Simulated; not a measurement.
# Li3Mn4O8: the cost of one run

Computed with an electronic-structure code (DFT PBE, scalar-relativistic, plane waves, PAW, unless a step's input says otherwise).

## Step 1: The structure to begin with

It takes space group P-1 (No. 2, triclinic). The conventional cell has a = 5.780 Å, b = 5.812 Å, c = 6.055 Å, α = 118.47°, β = 118.10°, γ = 90.29°. Around Li (site symmetry -1) lie 6 O at 2.14 to 2.19 Å. Around Li (site symmetry -1) lie 6 O at 2.14 to 2.23 Å. Li (site symmetry -1) is surrounded by 6 O at 2.13 to 2.22 Å. Mn (site symmetry -1) has 6 O at 1.91 to 1.97 Å as nearest neighbours. Mn (site symmetry -1) has 4 O at 1.94 to 2.01 Å as nearest neighbours. Around Mn (site symmetry -1) lie 4 O at 1.96 to 1.97 Å. Around Mn (site symmetry -1) lie 4 O at 1.96 to 2.00 Å. O (site symmetry 1) is surrounded by 3 Mn at 1.97 to 2.01 Å and 2 Li at 2.13 to 2.14 Å. Only part of the 11 independent sites is listed.

Structure file:

```
CELL_PARAMETERS angstrom
5.77977 0.00000 0.00000
-0.02961 5.81203 0.00000
-2.85167 -2.90035 4.48484
ATOMIC_POSITIONS crystal
Li 0.50000 0.50000 0.00000
Li 0.00000 0.00000 0.50000
Li 0.00000 0.50000 0.50000
Mn 0.50000 0.00000 0.00000
Mn 0.50000 0.50000 0.50000
Mn 0.00000 0.00000 0.00000
Mn 0.50000 0.00000 0.50000
O 0.70304 0.21865 0.43814
O 0.29696 0.78134 0.56186
O 0.71862 0.74365 0.48838
O 0.28138 0.25635 0.51162
O 0.25271 0.77418 0.99449
O 0.25259 0.22037 0.99489
O 0.74741 0.77963 0.00511
O 0.74730 0.22582 0.00551
```

The structure comes from the Materials Project (structure only).

(A quick probe on a coarse mesh, which set the mesh and smearing, is not shown.)

## Step 3: The listed cell as it stands

File input.yaml:

```yaml
crystal:
  lattice:
    - [5.779769495, 0.0, 0.0]
    - [-0.0296080153, 5.81202514, 0.0]
    - [-2.8516686425, -2.900350353, 4.4848404686]
  atoms:
    - { symbol: Li, position: [0.5, 0.5, 0.0] }
    - { symbol: Li, position: [0.0, 0.0, 0.5] }
    - { symbol: Li, position: [0.0, 0.5, 0.5] }
    - { symbol: Mn, position: [0.5, 0.0, 0.0], spin: -2.57 }
    - { symbol: Mn, position: [0.5, 0.5, 0.5], spin: -3.44 }
    - { symbol: Mn, position: [0.0, 0.0, 0.0], spin: 3.44 }
    - { symbol: Mn, position: [0.5, 0.0, 0.5], spin: 3.46 }
    - { symbol: O, position: [0.703039, 0.218655, 0.438137] }
    - { symbol: O, position: [0.296961, 0.781345, 0.561863] }
    - { symbol: O, position: [0.718615, 0.743647, 0.488379] }
    - { symbol: O, position: [0.281385, 0.256353, 0.511621] }
    - { symbol: O, position: [0.252705, 0.774178, 0.994492] }
    - { symbol: O, position: [0.252586, 0.220369, 0.994893] }
    - { symbol: O, position: [0.747414, 0.779631, 0.005107] }
    - { symbol: O, position: [0.747295, 0.225822, 0.005508] }
basis:
  ecutwfc: 420
kpoints:
  mp_grid: { grid: [8, 8, 8] }
hamiltonian:
  xc: pbe
scf:
  occupations: { method: gaussian, width: 0.02 }
output:
  forces: true
  stress: true
  eigenvalues: true
  populations: true
  write_density: true
  write_potential: true
  elf: true
  volumetric_format: npy
magnetization:
  spin_polarized: true
```

Launch:

```sh
dft run input.yaml --threads 4 --pin off --max-ram 7168MiB --backend cpu --events-out ev --progress --plain --runs-dir out
```

Q: Estimate wall time and peak memory on 4 threads of Arm Neoverse V2, shared host.

About 3.6 min, with a peak of 3.7 GiB.
